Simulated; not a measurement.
# CH7BN2: atomisation energy

How much energy holds CH7BN2 together? Aim: an atomisation energy, for CH7BN2, run from a script.

Program: an electronic-structure code through its Python package. Level of theory: B3LYP/6-31G*. These are calculated values, not measurements.

## 1. The system

Bond lengths: C1–N2 1.417 Å, N2–B3 1.505 Å, B3–N4 1.545 Å, C1–H5 1.132 Å, C1–H6 1.178 Å, C1–H7 1.129 Å, N2–H8 1.006 Å, B3–H9 1.247 Å, N4–H10 1.096 Å, N4–H11 1.021 Å. Angles (14 of 15 angles, heavy atoms first): C1–N2–B3 108.6°, N2–B3–N4 125.3°, C1–N2–H8 109.1°, B3–N2–H8 106.0°, N2–C1–H5 114.3°, N2–C1–H6 109.1°, N2–C1–H7 114.0°, N2–B3–H9 118.1°, N4–B3–H9 116.5°, B3–N4–H10 100.9°, B3–N4–H11 105.3°, H5–C1–H6 104.0°, H5–C1–H7 110.2°, H6–C1–H7 104.2°.

Input file ch7bn2.xyz:

```xyz
11

C    -0.72080    1.13790   -0.00860
N    -0.63240   -0.00450    0.82480
B     0.73210   -0.61640    0.65550
N     1.27160   -1.24970   -0.64660
H    -0.71090    0.90880   -1.11680
H    -1.76090    1.66200    0.16540
H     0.03620    1.94070    0.22970
H    -1.28890   -0.69640    0.50500
H     1.47420   -0.68220    1.65510
H     0.45890   -1.94360   -0.89110
H     1.20620   -0.51360   -1.35170
```

## 2. The code

tae.py

```python
from collections import Counter
from dataclasses import dataclass

import dft as az


@dataclass
class RunConfig:
    basis_set: str = "6-31G*"
    xc: str = "b3lyp"


settings = RunConfig()


def single_point(molecule, charge=0, unpaired=0):
    calc = (
        molecule.calculation()
        .basis(gaussian=settings.basis_set)
        .functional(settings.xc)
    )
    if charge:
        calc = calc.charge(charge)
    if unpaired:
        calc = calc.spin("collinear", total=unpaired)
    return calc.run(threads=1, pin="off").report["free_energy_ev"]


def main() -> None:
    molecule = az.Crystal.molecule_from_extxyz("ch7bn2.xyz")

    unpaired = {"C": 2, "N": 3, "B": 1, "H": 1}
    counts = Counter(site.symbol for site in molecule.cartesian_sites)
    atom_energy = {s: single_point(az.Crystal.molecule().atom(s, (0, 0, 0)), 0, unpaired[s]) for s in counts}
    whole = single_point(molecule, 0, 0)
    for s, e in atom_energy.items():
        print(f"{s:2s} x{counts[s]}  {e:14.5f} eV")
    print(f"CH7BN2: {whole:.5f} eV")
    split = sum(counts[s] * e for s, e in atom_energy.items()) - whole
    print(f"atomisation energy (no zero-point term): {23.060548 * split:.1f} kcal/mol, {split / sum(counts.values()):.3f} eV an atom")


if __name__ == "__main__":
    main()
```

## 3. What the engine is handed

The engine receives this input (first run):

```yaml
crystal:
  periodic: [false, false, false]
  atoms:
    - { symbol: C, position_ang: [0.0, 0.0, 0.0] }
basis:
  gaussian:
    orbitals: "6-31G*"
hamiltonian:
  xc: b3lyp
magnetization:
  spin_polarized: true
  initial_magnetization: 2.0
```

## 4. The run

Run with:

```bash
$ python tae.py
```

The program printed:

```text
C  x1     -1029.84974 eV
N  x2     -1485.31962 eV
B  x1      -670.87915 eV
H  x7       -13.61312 eV
CH7BN2: -4806.98515 eV
atomisation energy (no zero-point term): 929.9 kcal/mol, 3.666 eV an atom
```

Run time: 2.6 s. Hardware: 1 thread of Arm Neoverse V2, shared host; peak memory 0.19 GiB.

## 5. What changed from run to run

The engine's inputs for some of the other runs:

Run 2, against run 1:

```diff
@@ -4 +4 @@
-    - { symbol: C, position_ang: [0.0, 0.0, 0.0] }
+    - { symbol: "N", position_ang: [0.0, 0.0, 0.0] }
@@ -12 +12 @@
-  initial_magnetization: 2.0
+  initial_magnetization: 3.0
```

Run 3, against run 1:

```diff
@@ -4 +4 @@
-    - { symbol: C, position_ang: [0.0, 0.0, 0.0] }
+    - { symbol: B, position_ang: [0.0, 0.0, 0.0] }
@@ -12 +12 @@
-  initial_magnetization: 2.0
+  initial_magnetization: 1.0
```

Run 4, against run 1:

```diff
@@ -4 +4 @@
-    - { symbol: C, position_ang: [0.0, 0.0, 0.0] }
+    - { symbol: H, position_ang: [0.0, 0.0, 0.0] }
@@ -12 +12 @@
-  initial_magnetization: 2.0
+  initial_magnetization: 1.0
```

## 6. The runs side by side

One row for each of the 5 runs:

```tsv
run	system	unpaired or total moment	energy (eV)	<S²>	SCF cycles	CPU time (s)
1	C	2	-1029.8497	2.00	10	0.11
2	N	3	-1485.3196	3.75	11	0.11
3	B	1	-670.8791	0.75	11	0.11
4	H	1	-13.6131	0.75	8	0.04
5	CH7BN2	not set	-4806.9852	0.00	16	1.8
```

Totals carry meaning only in balanced differences at one level of theory.

## 7. What came out

```
                         quantity           value
atomisation energy, no zero point  929.9 kcal/mol
                    runs compared               5
```

What this shows: Zero-point motion and spin-orbit terms of the atoms are left out, and both would lower it. 929.9 kcal/mol from the electronic energies, without the zero-point term. What to keep in mind:
- The geometry is a force-field or estimated start, not a minimum of this method, and the basis set is short of its limit. All parts are taken at fixed geometry, without zero-point energy.
- b3lyp holds the VWN-RPA fit, as in Gaussian; the form of ORCA and Turbomole is b3lyp5.
